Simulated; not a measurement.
# Ga2AsN (ordered alloy on wurtzite lattice): from bands to localised orbitals

Where do the localised orbitals of Ga2AsN (ordered alloy on wurtzite lattice) sit, how far are they spread, and how do the settings change that? Plan: PBE, anion s p, 6×6×4; PBE, anion s p, 6×6×2; PBE, anion s p, 12×12×4; PBE, anion p, 6×6×4; PBE, all s p, disentangled, 6×6×4; PBE, cation s and anion p, disentangled, 6×6×4; r2SCAN, anion s p, 6×6×4; r2SCAN, anion p, 6×6×4; r2SCAN, all s p, disentangled, 6×6×4 (level, trial orbitals, Wannier mesh).

Program: an electronic-structure code. Level of theory: plane waves, PAW. These are calculated values, not measurements.

1 further run of the same task is left out (it didn't finish).

## (1) The structure to begin with

The structure is trigonal, space group P3m1 (No. 156). Conventional cell: a = 3.583 Å, b = 3.583 Å, c = 6.005 Å, α = 90.00°, β = 90.00°, γ = 120.00°. N (site symmetry 3m) is surrounded by 4 Ga at 1.95 to 2.13 Å. Around As (site symmetry 3m) lie 4 Ga at 2.33 to 2.45 Å. Ga (site symmetry 3m) has 1 N at 1.95 Å and 3 As at 2.33 Å as nearest neighbours. Around Ga (site symmetry 3m) lie 3 N at 2.13 Å and 1 As at 2.45 Å.

Coordinates:

```
N As Ga
1.0
     3.58303    0.00000    0.00000
    -1.79151    3.10299    0.00000
     0.00000    0.00000    6.00454
N As Ga
1 1 2
Direct
  0.66667 0.33333 0.99843
  0.33333 0.66667 0.49332
  0.66667 0.33333 0.67361
  0.33333 0.66667 0.08464
```

Cell and atoms come from an earlier r2SCAN relaxation.

## (2) PBE, anion s p, 6×6×4

Contents of input.yaml:

```yaml
crystal:
  lattice:
    - [3.5830262622, 0.0, 0.0]
    - [-1.7915131311, 3.1029917655, 0.0]
    - [0.0, 0.0, 6.0045419945]
  atoms:
    - { symbol: "N", position: [0.6666666667, 0.3333333333, -0.0015673629] }
    - { symbol: As, position: [0.3333333333, 0.6666666667, 0.4933170943] }
    - { symbol: Ga, position: [0.6666666667, 0.3333333333, 0.6736064416] }
    - { symbol: Ga, position: [0.3333333333, 0.6666666667, 0.0846438269] }
kpoints:
  mp_grid: { grid: [6, 6, 4] }
  band_path:
    path:
      - [[0.0, 0.0, 0.0], [0.5, 8.641095690827e-17, -5.753684213707e-18], [0.3333333333333, 0.3333333333333, -3.835789475804e-18], [0.0, 0.0, 0.0], [-7.80079729412e-35, 3.90039864706e-35, 0.5], [0.5, 8.692230103649e-17, 0.5], [0.3333333333333, 0.3333333333333, 0.5], [-7.80079729412e-35, 3.90039864706e-35, 0.5]]
      - [[0.5, 8.692230103649e-17, 0.5], [0.5, 8.641095690827e-17, -5.753684213707e-18]]
      - [[0.3333333333333, 0.3333333333333, 0.5], [0.3333333333333, 0.3333333333333, -3.835789475804e-18]]
    npoints: 10
hamiltonian:
  xc: pbe
scf:
  occupations: { method: fermi_dirac, width: 0.02 }
  n_extra_bands: 6
output:
  forces: false
  stress: false
  eigenvalues: true
  wannier:
    kmesh: [6, 6, 4]
    projections:
      - { species: "N", l: s, shell: 2 }
      - { species: "N", l: p, shell: 2 }
      - { species: As, l: s, shell: 4 }
      - { species: As, l: p, shell: 4 }
    minimise: true
    write_hr: true
    conv_tol: 1.0e-08
    max_iter: 3000
```

The run is started by

```console
$ dft run input.yaml --threads 4 --pin off --max-ram 3686MiB --backend cpu --events-out ev --progress --plain --runs-dir out
```

Standard output:

```text
Warning: RAYON_NUM_THREADS=4 ignored (pool sized by the plan → 4); use --threads N
scf.n_extra_bands = 6 over 23 filled bands (N_el = 46.0): the run solves 29 bands
Engine: dft, aarch64-unknown-linux-gnu
Pseudopotentials: kind: paw
Pseudopotential: N, paw, valence charge 5, recommended cutoff 420 eV (normal), N.paw
Pseudopotential: As, paw, valence charge 15, recommended cutoff 420 eV (normal), As.paw
Pseudopotential: Ga, paw, valence charge 13, recommended cutoff 420 eV (normal), Ga.paw
Functional definition: PBE
  parameter kappa = 0.804
  parameter beta = 0.06672455060314922
  exchange = pbe_x(kappa = kappa, mu = beta*pi^2/3)
  correlation = pbe_c(beta = beta)
Crystal: 4 atoms, lattice volume = 66.759 Å³
Basis set: ecut = 420 eV, 1287 PW (Γ)
Bands: 29, of which v1, the nominal top of the filled ones, is band 23 counted from 1 (22 counted from 0)
Symmetry: 6 space group operations
Space group: P3m1 (ITA 156), of the structure as read, at distance tolerance 4.1e-5 Å
k-points: 24 of 144 (time reversal used)
Non-local potential: N, projectors of the file, l = 0: 2, l = 1: 2, l = 2: 1
Non-local potential: As, projectors of the file, l = 0: 2, l = 1: 2, l = 2: 3, l = 3: 1
Non-local potential: Ga, projectors of the file, l = 0: 2, l = 1: 2, l = 2: 3, l = 3: 1
PAW form: soft (Blöchl's): semilocal exchange-correlation on the pseudo side does not see the compensation charge
PAW one-centre angular grid: N, 110 points (default); XC on 64 Gauss nodes
PAW one-centre angular grid: As, 590 points (default); XC on 64 Gauss nodes
PAW one-centre angular grid: Ga, 590 points (default); XC on 64 Gauss nodes
Initial density: superposition of atomic densities (neutral atoms: chi_scale 0, normalization atom), corrected by the library's trained network
Initial wavefunctions: pseudopotential atomic-orbital guess
Functional: x = pbe(κ = 0.804, μ = 0.2195149727645171), c = pbe(β = 0.06672455060314922)
SCF iter   1: F=—  HF=-12806.320390 eV  |F-HF|=—  |Δ(HF+E_count)|=         —  Δρ=2.63e-3  dr2=7.65e-3  ethr=1.77e-3  ⟨swp⟩=6.0  Hψ=3016  notcnv=0
preconditioner: auto → LDOS  [insulator: Δε(μ)=0.316 eV  Ē_g=15.640 eV  σ=0.020 eV  W_gap=0.83  n_scr=22 (ndim 8)  ℏωp=27.3 eV  f_vac=0.032  D(μ)=0.58/eV (n_scr^D=2)  ε∞_Penn≈4.0  β→1.0]
SCF iter   2: F=—  HF=-12806.320826 eV  |F-HF|=—  |Δ(HF+E_count)|=   4.35e-4  Δρ=1.72e-3  dr2=5.07e-3  ethr=1.66e-5  ⟨swp⟩=2.8  Hψ=1343  notcnv=0  defer=35
SCF iter   3: F=—  HF=-12806.319594 eV  |F-HF|=—  |Δ(HF+E_count)|=   1.23e-3  Δρ=4.79e-4  dr2=5.42e-4  ethr=1.10e-5  ⟨swp⟩=2.0  Hψ=1076  notcnv=0  defer=35
SCF iter   4: F=—  HF=-12806.319456 eV  |F-HF|=—  |Δ(HF+E_count)|=   1.38e-4  Δρ=9.97e-5  dr2=1.07e-5  ethr=1.18e-6  ⟨swp⟩=2.0  Hψ=963  notcnv=0  defer=35
SCF iter   5: F=—  HF=-12806.319462 eV  |F-HF|=—  |Δ(HF+E_count)|=   5.29e-6  Δρ=3.24e-5  dr2=5.26e-7  ethr=2.33e-8  ⟨swp⟩=2.9  Hψ=1182  notcnv=0  defer=35
SCF iter   6: F=-12806.319462 eV  HF=-12806.319462 eV  |F-HF|=5.42e-8  |Δ(HF+E_count)|=   1.63e-7  Δρ=1.20e-5  dr2=9.44e-8  ethr=2.17e-10  ⟨swp⟩=7.0  Hψ=2579  notcnv=0
SCF 1 converged in 6 iterations: F = -12806.319462 eV  dr2 = 9.44e-8
NSCF: frozen V_eff on 93 k-points
NSCF: frozen V_eff on 26 k-points
the Wannier pass solved 26 of the 144 points of its mesh, and has the states at the others by symmetry: states obtained by the crystal's operations at points that were solved too leave a residual of 2.28e-13 eV (read by the count's bands and the next), within 5.56e-6 eV
NSCF: frozen V_eff on 26 k-points
the Wannier pass solved 26 of the 144 points of its mesh, and has the states at the others by symmetry: states obtained by the crystal's operations at points that were solved too leave a residual of 3.16e-13 eV (read by the count's bands and the next), within 5.56e-6 eV
SCF converged after 6 iterations
Free energy (F): -12806.319462 eV
Harris-Foulkes:  -12806.319462 eV  (|F-HF|=5.42e-8)
Internal energy: -12806.318603 eV  (E = F + TS)
E sigma→0 (E₀):  -12806.319032 eV
Entropy (-TS):   -0.000859 eV (-0.215 meV/atom)
Fermi energy:    9.786836 eV
--- Per-component energies (eV) ---
  E_band       = -310.028105
  E_kinetic    = 463.887782
  E_local      = -5850.502330  (includes V_loc(G=0)·N_el)
  E_nonlocal   = 227.836803
  E_hartree    = 2867.459764
  E_xc         = -277.040063
  E_vxc        = -271.243658  (∫ρ·V_xc dr)
  E_paw        = -5943.200282  (= ΣΔE_a)
  E_vpaw       = -614.933643  (= ΣTr[D̂ρ^β])
  E_aug_tail   = -0.000137  (compensation charges beyond the density's cutoff)
  E_ewald      = -4294.760140
  E_smearing   = -0.000859  (= −TS)
  E_closure    = -0.000000  (closes the sum)
  Σ components = -12806.319462   (vs F -12806.319462, Δ=0.00e0)
--- Band table (eV; the first three rows and the last of 24) ---
  k-point 0: bands = ["-25.4897", "-25.4818", "-25.4818", "-25.4534", "-25.4534", "-6.5295", "-5.7153", "-5.7153", "-5.6699", "-5.6449", "-5.6449", "-5.2473", "-5.2473", "-5.1118", "-5.1118", "-4.9742", "-2.7506", "2.0110", "6.9655", "6.9655", "8.0771", "8.3136", "10.2856", "10.2856", "13.1288", "14.8509", "14.8509", "15.3557", "16.8136"]
  k-point 1: bands = ["-25.4897", "-25.4818", "-25.4818", "-25.4534", "-25.4534", "-6.5194", "-5.7152", "-5.7152", "-5.6454", "-5.6454", "-5.6429", "-5.2469", "-5.2469", "-5.1121", "-5.1121", "-4.8990", "-3.0797", "2.7627", "6.4387", "6.9929", "6.9929", "9.5068", "10.2219", "10.2219", "13.3985", "14.1941", "14.9924", "14.9924", "16.3524"]
  k-point 2: bands = ["-25.4897", "-25.4818", "-25.4818", "-25.4534", "-25.4534", "-6.5097", "-5.7151", "-5.7151", "-5.6458", "-5.6458", "-5.6174", "-5.2464", "-5.2464", "-5.1123", "-5.1123", "-4.7908", "-3.4081", "4.2421", "4.7172", "7.0211", "7.0211", "10.0821", "10.1577", "10.1577", "13.2084", "13.9001", "15.2849", "15.2849", "15.8051"]
  k-point 23: bands = ["-25.4864", "-25.4831", "-25.4825", "-25.4506", "-25.4504", "-6.4439", "-5.7545", "-5.7012", "-5.6631", "-5.6115", "-5.3927", "-5.3128", "-5.2032", "-5.1455", "-5.1424", "-3.7844", "-0.7238", "2.2861", "2.7181", "4.4877", "5.4674", "6.6102", "7.7729", "12.0638", "12.3610", "13.2087", "14.1134", "15.7561", "18.1253"]
Wannier search: line search 1 of at most 3000: gauge-dependent spread (as the search counts it) 3.4089997 Å², largest recent change 8.4e-1 Å² and fall left 2.1e-2 Å² against conv_tol 1.0e-8 Å², 0 stops escaped
```

It took 4.8 s on 4 threads of Arm Neoverse V2, shared host; peak memory 0.41 GiB.

wannier.win, as written (k points left out):

```
! dft wannier90 interface
! projections by site (counted from 0) and shell: 0 2S, 0 2P, 1 4S, 1 4P
! states of the run's bands (counted from 1): 17-17, combinations of 6-24
! their least projectability: 0.3198
num_bands = 8
num_wann  = 8
num_iter  = 2000
conv_tol = 1e-8
conv_window = 5
guiding_centres = true
write_hr = true

begin unit_cell_cart
Ang
  3.5830262622046174  0.0  0.0
  -1.7915131311023087  3.1029917654960015  0.0
  0.0  0.0  6.0045419945
end unit_cell_cart

begin atoms_frac
N  0.6666666666666666  0.33333333333333326  -0.0015673629
As  0.3333333333333333  0.6666666666666666  0.4933170943
Ga  0.6666666666666666  0.33333333333333326  0.6736064416
Ga  0.3333333333333333  0.6666666666666666  0.0846438269
end atoms_frac

mp_grid = 6 6 4
```

wannier.win names the bands that the functions span: 17, combinations of 6-24 (counted from 1; 23 are filled by count, though the bands overlap). Combinations are drawn from entangled bands, so such a model needn't follow any one band.

The head of wannier.spreads.toml:

```toml
omega_i_ang2 = 15.327632386693324
omega_d_ang2 = 0.016420315126760187
omega_od_ang2 = 0.8833905639601605
omega_total_ang2 = 16.227443265780245
least_projectability = 0.31983657328582116
b_vectors_match_mmn = true
n_iter = 29
converged = true
rejected_fitted_steps = 1
```

The functions (centres in Å, on-site energies from the highest level of the last filled band):

```csv
n,x,y,z,spread (Å²),on-site (eV),nearest atoms,distance (Å)
1,2.044,1.180,0.048,1.926,-7.895,N1,0.30
2,1.792,1.034,-0.334,2.009,-8.523,N1,0.32
3,1.539,1.180,0.048,1.926,-7.895,N1,0.30
4,1.792,0.743,0.048,1.926,-7.895,N1,0.30
5,-0.691,1.670,3.371,2.087,-5.923,As2,0.90
6,0.000,2.069,2.136,2.180,-6.466,As2,0.83
7,0.691,1.670,3.371,2.087,-5.923,As2,0.90
8,0.000,2.867,3.371,2.087,-5.923,As2,0.90
```

The largest hoppings ⟨m, 0|H|n, R⟩, one of each Hermitian pair (signs follow the phases of the functions):

```csv
m,n,R,distance (Å),t (eV)
2,3,0 0 0,0.48,-2.969
2,4,0 0 0,0.48,-2.969
1,2,0 0 0,0.48,2.969
3,4,0 0 0,0.50,-2.606
1,3,0 0 0,0.50,2.606
1,4,0 0 0,0.50,2.606
5,8,0 0 0,1.38,-2.006
5,7,0 0 0,1.38,-2.006
```

Interpolated bands at the corners of the path, eV from the highest level of the last filled band:

```csv
point,e1,e2,e3,e4,e5,e6,e7,e8
Γ,-16.12,-13.04,-8.25,-3.32,-3.32,-1.99,0.00,0.00
M,-16.66,-11.47,-7.92,-6.86,-5.61,-4.43,-3.86,-1.72
K,-16.74,-11.16,-7.17,-7.10,-6.24,-4.66,-4.31,-4.01
Γ,-16.12,-13.04,-8.25,-3.32,-3.32,-1.99,0.00,0.00
A,-16.78,-13.69,-6.04,-5.57,-3.26,-3.26,-0.13,-0.13
L,-16.62,-11.44,-8.20,-7.74,-4.27,-4.06,-3.10,-2.08
H,-16.54,-11.01,-8.00,-7.54,-5.80,-4.82,-3.68,-2.51
A,-16.78,-13.69,-6.04,-5.57,-3.26,-3.26,-0.13,-0.13
L,-16.62,-11.44,-8.20,-7.74,-4.27,-4.06,-3.10,-2.08
M,-16.66,-11.47,-7.92,-6.86,-5.61,-4.43,-3.86,-1.72
H,-16.54,-11.01,-8.00,-7.54,-5.80,-4.82,-3.68,-2.51
K,-16.74,-11.16,-7.17,-7.10,-6.24,-4.66,-4.31,-4.01
```

Along the path each interpolated band stays within 0.37, 0.01, 0.09, 0.19, 0.12, 0.38, 0.31, 0.06 eV of the nearest computed level, from the lowest band up.

## (3) PBE, anion s p, 6×6×2

input.yaml, as its differences from that of step 2:

```diff
@@ -28,3 +28,3 @@
   wannier:
-    kmesh: [6, 6, 4]
+    kmesh: [6, 6, 2]
     projections:
```

The run is started by

```console
$ dft run input.yaml --threads 4 --pin off --max-ram 3686MiB --backend cpu --events-out ev --progress --plain --runs-dir out
```

Standard output (excerpt; [...] marks lines left out):

```text
Warning: RAYON_NUM_THREADS=4 ignored (pool sized by the plan → 4); use --threads N
scf.n_extra_bands = 6 over 23 filled bands (N_el = 46.0): the run solves 29 bands
[...]
[... 4 set-up lines as earlier in the session ...]
[...]
SCF converged after 6 iterations
Free energy (F): -12806.319462 eV
[...]
E sigma→0 (E₀):  -12806.319032 eV
Entropy (-TS):   -0.000859 eV (-0.215 meV/atom)
Fermi energy:    9.786836 eV
[...]
--- Band table (eV; the first three rows and the last of 24) ---
[...]
Wannier search: line search 1 of at most 3000: gauge-dependent spread (as the search counts it) 3.3650449 Å², largest recent change 7.3e-1 Å² and fall left 2.3e-2 Å² against conv_tol 1.0e-8 Å², 0 stops escaped
```

It took 3.9 s on 4 threads of Arm Neoverse V2, shared host; peak memory 0.37 GiB.

wannier.win names the bands that the functions span: 17, combinations of 6-24 (counted from 1; 23 are filled by count, though the bands overlap). Combinations are drawn from entangled bands, so such a model needn't follow any one band.

The head of wannier.spreads.toml:

```toml
omega_i_ang2 = 14.46630471400536
omega_d_ang2 = 0.018846799728812043
omega_od_ang2 = 0.9851772361718052
omega_total_ang2 = 15.470328749905978
least_projectability = 0.3209695548203079
b_vectors_match_mmn = true
n_iter = 32
converged = true
rejected_fitted_steps = 3
```

The functions (centres in Å, on-site energies from the highest level of the last filled band):

```csv
n,x,y,z,spread (Å²),on-site (eV),nearest atoms,distance (Å)
1,1.543,1.178,0.064,1.852,-7.866,N1,0.30
2,1.792,1.034,-0.343,1.905,-8.539,N1,0.33
3,2.040,1.178,0.064,1.852,-7.866,N1,0.30
4,1.792,0.747,0.064,1.852,-7.866,N1,0.30
5,0.695,1.667,3.368,2.004,-5.969,As2,0.90
6,0.000,2.069,2.118,1.997,-6.362,As2,0.84
7,-0.695,1.667,3.368,2.004,-5.969,As2,0.90
8,0.000,2.871,3.368,2.004,-5.969,As2,0.90
```

Along the path each interpolated band stays within 0.36, 0.01, 0.15, 0.47, 0.14, 0.63, 0.31, 0.13 eV of the nearest computed level, from the lowest band up.

## (4) PBE, anion s p, 12×12×4

input.yaml, as its differences from that of step 3:

```diff
@@ -28,3 +28,3 @@
   wannier:
-    kmesh: [6, 6, 2]
+    kmesh: [12, 12, 4]
     projections:
```

The run is started by

```console
$ dft run input.yaml --threads 4 --pin off --max-ram 3686MiB --backend cpu --events-out ev --progress --plain --runs-dir out
```

Standard output (excerpt; [...] marks lines left out):

```text
Warning: RAYON_NUM_THREADS=4 ignored (pool sized by the plan → 4); use --threads N
scf.n_extra_bands = 6 over 23 filled bands (N_el = 46.0): the run solves 29 bands
[...]
[... 4 set-up lines as earlier in the session ...]
[...]
SCF converged after 6 iterations
Free energy (F): -12806.319462 eV
[...]
E sigma→0 (E₀):  -12806.319032 eV
Entropy (-TS):   -0.000859 eV (-0.215 meV/atom)
Fermi energy:    9.786836 eV
[...]
--- Band table (eV; the first three rows and the last of 24) ---
[...]
Wannier search: line search 1 of at most 3000: gauge-dependent spread (as the search counts it) 3.4770158 Å², largest recent change 1.0e0 Å² and fall left 9.2e-3 Å² against conv_tol 1.0e-8 Å², 0 stops escaped
```

Run time: 9.5 s. Hardware: 4 threads of Arm Neoverse V2, shared host; peak memory 0.78 GiB.

wannier.win names the bands that the functions span: 17, combinations of 6-24 (counted from 1; 23 are filled by count, though the bands overlap). Combinations are drawn from entangled bands, so such a model needn't follow any one band.

The head of wannier.spreads.toml:

```toml
omega_i_ang2 = 16.594433203735548
omega_d_ang2 = 0.016896979414786746
omega_od_ang2 = 0.8207668200035779
omega_total_ang2 = 17.432097003153913
least_projectability = 0.3198365732827937
b_vectors_match_mmn = true
n_iter = 24
converged = true
rejected_fitted_steps = 1
```

The functions (centres in Å, on-site energies from the highest level of the last filled band):

```csv
n,x,y,z,spread (Å²),on-site (eV),nearest atoms,distance (Å)
1,2.036,1.175,0.047,2.019,-7.832,N1,0.29
2,1.792,1.034,-0.337,2.072,-8.702,N1,0.33
3,1.547,1.175,0.047,2.019,-7.832,N1,0.29
4,1.792,0.752,0.047,2.019,-7.832,N1,0.29
5,-0.688,1.671,3.371,2.362,-5.934,As2,0.89
6,0.000,2.069,2.133,2.218,-6.446,As2,0.83
7,0.688,1.671,3.371,2.362,-5.934,As2,0.89
8,0.000,2.863,3.371,2.362,-5.934,As2,0.89
```

Along the path each interpolated band stays within 0.37, 0.02, 0.10, 0.30, 0.03, 0.38, 0.22, 0.04 eV of the nearest computed level, from the lowest band up.

[end of part 1 of 4]
